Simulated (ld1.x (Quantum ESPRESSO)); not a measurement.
# Lu: generating and testing a PAW potential

Do these settings give a usable potential? It is generated, then checked for transferability, scattering, ghosts and hardness.

The numbers are computed with ld1.x (Quantum ESPRESSO) 7.5 (PBE, scalar-relativistic, spin-unpolarised reference atom).

### Step 1. Starting point

Typed settings, in words:

```
element                 : lutetium (Lu, Z = 71)
type                    : PAW
frozen core             : [Kr]
valence charge          : 35
reference configuration : 4d10 4f14 5s2 5p6 5d1 6s2 6p0
partial waves           : 5s (bound): rcut 1.50, rcutus 1.60 bohr; 6s (bound): rcut 1.50, rcutus 1.60 bohr; 5p (bound): rcut 2.15, rcutus 2.30 bohr; 6p (bound, empty): rcut 2.15, rcutus 2.30 bohr; 4d (bound): rcut 0.75, rcutus 0.95 bohr; 5d (bound): rcut 0.75, rcutus 0.95 bohr; 4f (bound): rcut 0.80, rcutus 1.05 bohr; 4f channel at 0.2 Ry: rcut 0.80, rcutus 1.05 bohr
local potential         : all-electron potential smoothed inside 1.40 bohr (lloc = -1)
core correction         : Bessel-smoothed model core inside 0.95 bohr
augmentation charge     : PSQ, radius 0.80 bohr
```

The nodes and maxima of the atom's own shells, from an earlier all-electron run, set the scale for the radii.

All-electron outer shells of the reference configuration (PBE, scalar-relativistic, ld1.x):

```
shell  level (eV)  outermost node (bohr)  outermost maximum (bohr)
   4s     -485.71                   0.25                      0.44
   4p     -358.18                   0.25                      0.47
   4d     -191.92                   0.23                      0.48
   5s      -61.06                   0.57                      1.04
   5p      -31.66                   0.61                      1.19
   4f       -9.62                      –                      0.47
   6s       -4.66                   1.41                      3.08
   5d       -1.75                   0.68                      1.84
   6p       -1.34                   1.73                      4.26
```

### Step 2. Generating the potential

Lu.in

```
 &input
   title='Lu', zed=71., rel=1, dft='PBE', iswitch=3,
   config='[Xe] 4f14 5d1 6s2 6p0',
   nld=4, rlderiv=2.50, eminld=-16.0, emaxld=5.0, deld=0.04
 /
 &inputp
   pseudotype=3, lpaw=.true., tm=.true., lloc=-1, rcloc=1.40,
   nlcc=.true., new_core_ps=.true., rcore=0.95,
   which_augfun='PSQ', rmatch_augfun=0.80,
   file_pseudopw='Lu.UPF', file_wfcaegen='ae.wfc', file_wfcncgen='nc.wfc', file_beta='beta', file_chi='chi', file_wfcusgen='us.wfc'
 /
8
5S  1  0   2.00   0.00  1.50  1.60  0.0
6S  2  0   2.00   0.00  1.50  1.60  0.0
5P  2  1   6.00   0.00  2.15  2.30  0.0
6P  3  1   0.00   0.00  2.15  2.30  0.0
4D  3  2  10.00   0.00  0.75  0.95  0.0
5D  4  2   1.00   0.00  0.75  0.95  0.0
4F  4  3  14.00   0.00  0.80  1.05  0.0
4F  4  3   0.00   0.20  0.80  1.05  0.0
 &test
   configts(1)='4d10 4f14 5s2 5p6 5d1 6s2 6p0'
 /
```

Launch:

```bash
$ ld1.x < Lu.in > Lu.out
```

The output, Lu.out (without the banner and most projector matrices):

```text
     Program LD1 v.7.5
     --------------------------- All-electron run ----------------------------

     Lu
     scalar relativistic calculation

     atomic number is 71.00
     dft =PBE   lsd =0 sic =0 latt =0  beta=0.20 tr2=1.0E-14
     Exchange-correlation= PBE
                           (   1   4   3   4   0   0   0)
     mesh =1271 r(mesh) = 100.71756 a.u. xmin = -7.00 dx = 0.01250
     1 Ry =  13.60569312 eV, c = 137.03599908

     n l     nl                  e(Ry)          e(Ha)          e(eV)
     1 0     1S 1( 2.00)     -4648.5360     -2324.2680    -63246.5547
     2 0     2S 1( 2.00)      -791.2845      -395.6422    -10765.9736
     2 1     2P 1( 6.00)      -696.0548      -348.0274     -9470.3078
     3 0     3S 1( 2.00)      -179.3236       -89.6618     -2439.8215
     3 1     3P 1( 6.00)      -150.7516       -75.3758     -2051.0794
     4 0     4S 1( 2.00)       -35.6988       -17.8494      -485.7065
     4 1     4P 1( 6.00)       -26.3256       -13.1628      -358.1779
     3 2     3D 1(10.00)      -116.4756       -58.2378     -1584.7315
     5 0     5S 1( 2.00)        -4.4877        -2.2439       -61.0585
     5 1     5P 1( 6.00)        -2.3270        -1.1635       -31.6611
     4 2     4D 1(10.00)       -14.1055        -7.0527      -191.9148
     4 3     4F 1(14.00)        -0.7073        -0.3537        -9.6238
     5 2     5D 1( 1.00)        -0.1286        -0.0643        -1.7493
     6 0     6S 1( 2.00)        -0.3424        -0.1712        -4.6591
     6 1     6P 1( 0.00)        -0.0988        -0.0494        -1.3448

     final scf error:  8.3E-15 reached in  37 iterations

     Etot =  -29126.697660 Ry,  -14563.348830 Ha, -396288.910042 eV

     Ekin =   31830.985536 Ry,   15915.492768 Ha,  433082.621009 eV
     Encl =  -71781.075823 Ry,  -35890.537911 Ha, -976631.289685 eV
     Eh   =   11423.681959 Ry,    5711.840979 Ha,  155427.111063 eV
     Exc  =    -600.289331 Ry,    -300.144666 Ha,   -8167.352428 eV

     normalization and overlap integrals

     s(1S/1S) =  1.000000  <r> =   0.0193  <r2> =    0.0005  r(max) =   0.0121
     s(2S/2S) =  1.000000  <r> =   0.0818  <r2> =    0.0079  r(max) =   0.0689
     s(2P/2P) =  1.000000  <r> =   0.0729  <r2> =    0.0065  r(max) =   0.0564
     s(3S/3S) =  1.000000  <r> =   0.2126  <r2> =    0.0517  r(max) =   0.1969
     s(3P/3P) =  1.000000  <r> =   0.2123  <r2> =    0.0523  r(max) =   0.1920
     s(4S/4S) =  1.000000  <r> =   0.4779  <r2> =    0.2579  r(max) =   0.4437
     s(4P/4P) =  1.000000  <r> =   0.5078  <r2> =    0.2935  r(max) =   0.4664
     s(3D/3D) =  1.000000  <r> =   0.1925  <r2> =    0.0434  r(max) =   0.1572
     s(5S/5S) =  1.000000  <r> =   1.1711  <r2> =    1.5453  r(max) =   1.0380
     s(5P/5P) =  1.000000  <r> =   1.3946  <r2> =    2.2180  r(max) =   1.1910
     s(4D/4D) =  1.000000  <r> =   0.5475  <r2> =    0.3481  r(max) =   0.4782
     s(4F/4F) =  1.000000  <r> =   0.7246  <r2> =    0.7011  r(max) =   0.4664
     s(5D/5D) =  1.000000  <r> =   2.9304  <r2> =   11.0633  r(max) =   1.8447
     s(6S/6S) =  1.000000  <r> =   3.6444  <r2> =   15.1664  r(max) =   3.0797
     s(6P/6P) =  1.000000  <r> =   5.3952  <r2> =   33.9240  r(max) =   4.2623

     ------------------------ End of All-electron run ------------------------

     --------------------- Generating PAW atomic setup --------------------

      Generating local potential from pseudized AE potential:
      Matching radius rcloc =   1.4000

      Local pseudo, rcloc= 1.401 Estimated cut-off energy=    12.72 Ry

      Computing core charge for nlcc:

       r > 0.95 : true rho core
      Core charge pseudized with two Bessel functions
      Integrated core pseudo-charge :   5.48
      Wfc-us  5S rcutus= 1.588  Estimated cut-off energy=    20.82 Ry
      Wfc-us  6S rcutus= 1.588  Estimated cut-off energy=    38.32 Ry
      Wfc-us  5P rcutus= 2.310  Estimated cut-off energy=    16.08 Ry
      Wfc-us  6P rcutus= 2.310  Estimated cut-off energy=    29.94 Ry
      Wfc-us  4D rcutus= 0.939  Estimated cut-off energy=   139.37 Ry
      Wfc-us  5D rcutus= 0.939  Estimated cut-off energy=   245.74 Ry
      Wfc-us  4F rcutus= 1.038  Estimated cut-off energy=   147.14 Ry
      Wfc-us  4F rcutus= 1.038  Estimated cut-off energy=   157.50 Ry

     Required augmentation: PSQ   radius:    0.800000

     Q pseudized with Bessel functions
     Expected ecutrho=     868.7003 due to l1=  3   l2=  3

     Estimated PAW energy =-1889.146160 Ryd

     The PAW screened D coefficients
    14.96263     4.44713     0.00000     0.00000     0.00000     0.00000
     0.00000     0.00000
     4.44713     1.34042     0.00000     0.00000     0.00000     0.00000
     0.00000     0.00000
     0.00000     0.00000     0.63122     1.24554     0.00000     0.00000
     0.00000     0.00000
     0.00000     0.00000     1.24554     0.68963     0.00000     0.00000
     0.00000     0.00000
     0.00000     0.00000     0.00000     0.00000   -18.79558    -4.41970
     0.00000     0.00000
     0.00000     0.00000     0.00000     0.00000    -4.41970    -4.74895
     0.00000     0.00000
     0.00000     0.00000     0.00000     0.00000     0.00000     0.00000
    -5.91304    -3.13596
     0.00000     0.00000     0.00000     0.00000     0.00000     0.00000
    -3.13596    -1.65484

     The PAW descreened D coefficients (US)
     2.25302     0.45969     0.00000     0.00000     0.00000     0.00000
     0.00000     0.00000
     0.45969     0.07347     0.00000     0.00000     0.00000     0.00000
     0.00000     0.00000
     0.00000     0.00000     3.01127     0.11109     0.00000     0.00000
     0.00000     0.00000
     0.00000     0.00000     0.11109    -0.62231     0.00000     0.00000
     0.00000     0.00000
     0.00000     0.00000     0.00000     0.00000    -7.00366    -5.24428
     0.00000     0.00000
     0.00000     0.00000     0.00000     0.00000    -5.24428    -7.74637
     0.00000     0.00000
     0.00000     0.00000     0.00000     0.00000     0.00000     0.00000
     5.41915     3.55585
     0.00000     0.00000     0.00000     0.00000     0.00000     0.00000
     3.55585     2.28960

     ------------------- End of pseudopotential generation -------------------

     [... the all-electron block is printed once more ...]


     Computing logarithmic derivative in   2.50575
     Computing logarithmic derivative in   2.50575
     Computing the partial wave expansion
     R is outside the sphere for l=    0 j= 0.00
     R is outside the sphere for l=    0 j= 0.00
     R is outside the sphere for l=    1 j= 0.00
     R is outside the sphere for l=    1 j= 0.00
     R is outside the sphere for l=    2 j= 0.00
     R is outside the sphere for l=    2 j= 0.00
     R is outside the sphere for l=    3 j= 0.00
     R is outside the sphere for l=    3 j= 0.00

     ---------------------- Testing the pseudopotential ----------------------

     Lu
     scalar relativistic calculation

     atomic number is 71.00   valence charge is 35.00
     dft = SLA  PW   PBX  PBC   lsd =0 sic =0 latt =0  beta=0.20 tr2=1.0E-14
     mesh =1271 r(mesh) = 100.71756 xmin = -7.00 dx = 0.01250

     n l     nl             e AE (Ry)        e PS (Ry)    De AE-PS (Ry)
     3 2     4D   1(10.00)      -14.10547      -14.10540       -0.00008
     4 3     4F   1(14.00)       -0.70733       -0.70727       -0.00006
     1 0     5S   1( 2.00)       -4.48772       -4.48768       -0.00004
     2 1     5P   1( 6.00)       -2.32704       -2.32702       -0.00003
     4 2     5D   1( 1.00)       -0.12857       -0.12855       -0.00002
     2 0     6S   1( 2.00)       -0.34244       -0.34243       -0.00001
     3 1     6P   1( 0.00)       -0.09884       -0.09884        0.00000

     eps = 2.3E-15  iter =  7

     Etot =  -29126.697660 Ry,  -14563.348830 Ha, -396288.910042 eV
     Etotps = -1889.146141 Ry,    -944.573071 Ha,  -25703.142661 eV

     Ekin =    1921.229115 Ry,     960.614558 Ha,   26139.653762 eV
     Encl =   -4466.687175 Ry,   -2233.343588 Ha,  -60772.374984 eV
     Ehrt =    1256.601434 Ry,     628.300717 Ha,   17096.933489 eV
     Ecxc =    -600.289515 Ry,    -300.144758 Ha,   -8167.354928 eV
     (Ecc =     -13.076999 Ry,      -6.538499 Ha,    -177.921629 eV)

     ---------------------- End of pseudopotential test ----------------------
```

It took 4.2 s on 1 thread of Neoverse-V1, shared host. This counts the later configuration tests of the new file too.

Partial waves on a coarse radial grid (AE all-electron, PS pseudo):

| r (bohr) | 6p AE | 6p PS |
| --- | --- | --- |
| 0.115 | 0.0483 | 0.0156 |
| 0.230 | 0.0140 | 0.0601 |
| 0.345 | -0.0933 | 0.1266 |
| 0.460 | -0.0905 | 0.2053 |
| 0.575 | -0.0181 | 0.2845 |
| 0.690 | 0.0655 | 0.3529 |
| 0.805 | 0.1312 | 0.4009 |
| 0.920 | 0.1707 | 0.4225 |
| 1.035 | 0.1853 | 0.4154 |
| 1.150 | 0.1795 | 0.3817 |
| 1.265 | 0.1585 | 0.3263 |
| 1.380 | 0.1269 | 0.2565 |
| 1.495 | 0.0886 | 0.1802 |
| 1.610 | 0.0464 | 0.1045 |
| 1.725 | 0.0025 | 0.0345 |
| 1.840 | -0.0414 | -0.0270 |
| 1.955 | -0.0844 | -0.0796 |
| 2.070 | -0.1257 | -0.1248 |
| 2.185 | -0.1649 | -0.1649 |
| 2.300 | -0.2016 | -0.2016 |
| 2.415 | -0.2358 | -0.2358 |
| 2.530 | -0.2674 | -0.2674 |
| 2.645 | -0.2963 | -0.2963 |
| 2.760 | -0.3227 | -0.3227 |
| 2.875 | -0.3466 | -0.3466 |
| 2.990 | -0.3680 | -0.3680 |

### Step 3. Transferability test

Lu.test.in

```
 &input
   title='Lu', zed=71., rel=1, dft='PBE', iswitch=2,
   config='[Xe] 4f14 5d1 6s2 6p0'
 /
 &test
   file_pseudo='Lu.UPF', nconf=8,
   configts(1)='4d10 4f14 5s2 5p6 5d1 6s2 6p0',
   configts(2)='4d10 4f14 5s2 5p6 5d1 6s1 6p0',
   configts(3)='4d10 4f14 5s2 5p6 5d1 6s0 6p0',
   configts(4)='4d10 4f14 5s2 5p6 5d0 6s0 6p0',
   configts(5)='4d10 4f13 5s2 5p6 5d0 6s0 6p0',
   configts(6)='4d10 4f14 5s2 5p6 5d1 6s1 6p1',
   configts(7)='4d9 4f14 5s2 5p6 5d1 6s2 6p0',
   configts(8)='4d10 4f14 5s2 5p5 5d1 6s2 6p0'
 /
```

Launch:

```bash
$ ld1.x < Lu.test.in > Lu.test.out
```

Lu.test.out, the pseudopotential blocks, each with the warnings that came before it:

```text
     ---------------------- Testing the pseudopotential ----------------------

     Lu
     scalar relativistic calculation

     atomic number is 71.00   valence charge is 35.00
     dft =SLA  PW   PBX  PBC   lsd =0 sic =0 latt =0  beta=0.20 tr2=1.0E-14
     mesh =1271 r(mesh) = 100.71756 xmin = -7.00 dx = 0.01250

     n l     nl             e AE (Ry)        e PS (Ry)    De AE-PS (Ry)
     3 2     4D   1(10.00)      -14.10547      -14.10540       -0.00008
     4 3     4F   1(14.00)       -0.70733       -0.70727       -0.00006
     1 0     5S   1( 2.00)       -4.48772       -4.48768       -0.00004
     2 1     5P   1( 6.00)       -2.32704       -2.32702       -0.00003
     4 2     5D   1( 1.00)       -0.12857       -0.12855       -0.00002
     2 0     6S   1( 2.00)       -0.34244       -0.34243       -0.00001
     3 1     6P   1( 0.00)       -0.09884       -0.09884        0.00000

     eps = 2.8E-15  iter =  7

     Etot =  -29126.697660 Ry,  -14563.348830 Ha, -396288.910042 eV
     Etotps = -1889.146141 Ry,    -944.573071 Ha,  -25703.142661 eV

     Ekin =    1921.229115 Ry,     960.614558 Ha,   26139.653762 eV
     Encl =   -4466.687175 Ry,   -2233.343588 Ha,  -60772.374984 eV
     Ehrt =    1256.601434 Ry,     628.300717 Ha,   17096.933489 eV
     Ecxc =    -600.289515 Ry,    -300.144758 Ha,   -8167.354928 eV
     (Ecc =     -13.076999 Ry,      -6.538499 Ha,    -177.921629 eV)

     ---------------------- End of pseudopotential test ----------------------

     ---------------------- Testing the pseudopotential ----------------------

     Lu
     [...]
     n l     nl             e AE (Ry)        e PS (Ry)    De AE-PS (Ry)
     3 2     4D   1(10.00)      -14.59850      -14.59825       -0.00024
     4 3     4F   1(14.00)       -1.20018       -1.20010       -0.00007
     1 0     5S   1( 2.00)       -4.98116       -4.98116        0.00000
     2 1     5P   1( 6.00)       -2.82057       -2.82062        0.00005
     4 2     5D   1( 1.00)       -0.57837       -0.57848        0.00011
     2 0     6S   1( 1.00)       -0.75043       -0.75038       -0.00005
     3 1     6P   1( 0.00)       -0.44222       -0.44225        0.00003

     eps = 1.6E-15  iter = 11

     Etot =  -29126.156336 Ry,  -14563.078168 Ha, -396281.544964 eV
     Etotps = -1888.604651 Ry,    -944.302325 Ha,  -25695.775307 eV
     dEtot_ae =       0.541323 Ry
     dEtot_ps =       0.541491 Ry,   Delta E=      -0.000167 Ry

     [...]
     ---------------------- End of pseudopotential test ----------------------

     Warning: n=3, l=2 expected 0 nodes, found 1
     ---------------------- Testing the pseudopotential ----------------------

     Lu
     [...]
     n l     nl             e AE (Ry)        e PS (Ry)    De AE-PS (Ry)
     3 2     4D   1(10.00)      -15.18549      -15.18397       -0.00152
     4 3     4F   1(14.00)       -1.78679       -1.78578       -0.00102
     1 0     5S   1( 2.00)       -5.56918       -5.56882       -0.00035
     2 1     5P   1( 6.00)       -3.40536       -3.40519       -0.00017
     4 2     5D   1( 1.00)       -1.10711       -1.10734        0.00023
     2 0     6S   1( 0.00)       -1.21097       -1.21093       -0.00004
     3 1     6P   1( 0.00)       -0.83773       -0.83821        0.00048

     eps = 2.1E-15  iter = 12

     Etot =  -29125.180370 Ry,  -14562.590185 Ha, -396268.266270 eV
     Etotps = -1887.628397 Ry,    -943.814198 Ha,  -25682.492694 eV
     dEtot_ae =       1.517289 Ry
     dEtot_ps =       1.517745 Ry,   Delta E=      -0.000455 Ry

     [...]
     ---------------------- End of pseudopotential test ----------------------
```

5 tests gave no usable energy difference (4d10 4f14 5s2 5p6 5d0 6s0 6p0; 4d10 4f13 5s2 5p6 5d0 6s0 6p0; 4d10 4f14 5s2 5p6 5d1 6s1 6p1; 4d9 4f14 5s2 5p6 5d1 6s2 6p0; others); the test run stopped with "negative rho".

The tests as a table, with energies relative to 4d10 4f14 5s2 5p6 5d1 6s2 6p0. A star marks tests that logged a warning. The frozen-core shift comes from a second all-electron run, not shown, with the core orbitals held at their reference shape; it is that run's ΔE less the relaxed one.

```csv
valence configuration,charge,ΔE all-electron (eV),error AE − PS (meV),frozen-core shift (meV)
4d10 4f14 5s2 5p6 5d1 6s1 6p0,+1,7.365,-2.3,+2.7
4d10 4f14 5s2 5p6 5d1 6s0 6p0 *,+2,20.644,-6.2,+7.3
```

### Step 4. Logarithmic derivatives

Taken from the files of the generation run. The phase is arctan(r·u′/u) with u = r·R, unwrapped, with energies in Ry. A pole is an energy at which the radial function vanishes at the test radius. The pseudo phase is shifted by a multiple of π to meet the all-electron one at the reference energy. Levels narrower than the energy grid can be missing from the poles. Left out: p, where the overlap operator is not positive , so their phases aren't trusted. The last column is the largest difference on the grid between −1 and +1 Ry.

```tsv
channel	radius (bohr)	reference (Ry)	poles AE	poles PS	window around the reference with phases within 0.05 rad (Ry)	largest difference near zero (rad)
s	2.51	-0.34	-4.41, 3.69	-4.41, 3.56	below 5.0	0.002
d	2.51	-0.13	1.05	1.05	the whole range	0.000
f	2.51	-0.71	-0.68, 4.72	-0.68, 4.72	the whole range	0.000
```

Phases (rad) along the scan:

| E (Ry) | s AE | s PS | d AE | d PS |
| --- | --- | --- | --- | --- |
| -16.00 | 1.467 | 1.467 | 1.470 | 1.470 |
| -15.04 | 1.463 | 1.463 | 1.467 | 1.467 |
| -14.08 | 1.459 | 1.459 | 1.464 | 1.464 |
| -13.12 | 1.455 | 1.455 | 1.460 | 1.460 |
| -12.16 | 1.450 | 1.450 | 1.455 | 1.455 |
| -11.20 | 1.444 | 1.444 | 1.450 | 1.450 |
| -10.24 | 1.437 | 1.437 | 1.445 | 1.445 |
| -9.28 | 1.429 | 1.429 | 1.438 | 1.438 |
| -8.32 | 1.419 | 1.419 | 1.431 | 1.431 |
| -7.36 | 1.405 | 1.405 | 1.421 | 1.421 |
| -6.40 | 1.387 | 1.387 | 1.410 | 1.410 |
| -5.44 | 1.352 | 1.352 | 1.395 | 1.395 |
| -4.48 | -1.397 | -1.397 | 1.376 | 1.376 |
| -3.52 | -1.777 | -1.777 | 1.348 | 1.348 |
| -2.56 | -1.842 | -1.842 | 1.302 | 1.302 |
| -1.60 | -1.943 | -1.943 | 1.204 | 1.205 |
| -0.64 | -2.203 | -2.203 | 0.794 | 0.794 |
| 0.32 | -3.347 | -3.348 | -1.267 | -1.267 |
| 1.28 | -4.348 | -4.350 | -1.617 | -1.616 |
| 2.24 | -4.580 | -4.583 | -1.764 | -1.764 |
| 3.20 | -4.678 | -4.684 | -1.981 | -1.980 |
| 4.16 | -4.741 | -4.756 | -2.905 | -2.892 |

### Step 5. Plane-wave convergence, by spherical Bessel functions

This step uses the generator's waves and projectors in a separate script. Basis: spherical Bessel functions vanishing at 20 bohr, q² up to the cutoff; potential fixed at the reference.

No cutoffs are read. The overlap operator is not positive in p (lowest eigenvalue -0.290), so the test is not defined there. The ghost test is not conclusive.

### Step 6. What came out

```
                                                quantity                                                                                        value
                                                 cutoffs                                                                               not determined
                                            bound ghosts                                                                               not determined
                            largest test error (AE − PS)  -6.2 meV, for 4d10 4f14 5s2 5p6 5d1 6s0 6p0 (this test logged a warning) (5 tests unsolved)
largest phase difference near zero energy, channels read                                                                                    0.002 rad
         lowest eigenvalue of the overlap (Bessel basis)                                                                                   -0.290 (p)
               density cutoff estimated by the generator                                                                                       869 Ry
```

In words: The overlap operator is not positive definite in p, so a plane-wave run would break down once the basis is large enough. The worst unpolarised test, 4d10 4f14 5s2 5p6 5d1 6s0 6p0, is off by 6.2 meV on 20.6 eV; by total energies transferability rates as good where solved. Freezing the core accounts for most of it. The test run broke off, so later configurations gave nothing; the verdict rests on few tests. No cutoffs are read. Ghosts could not be judged. Near zero energy the phases of the channels with partial waves that could be evaluated agree within 0.002 rad.
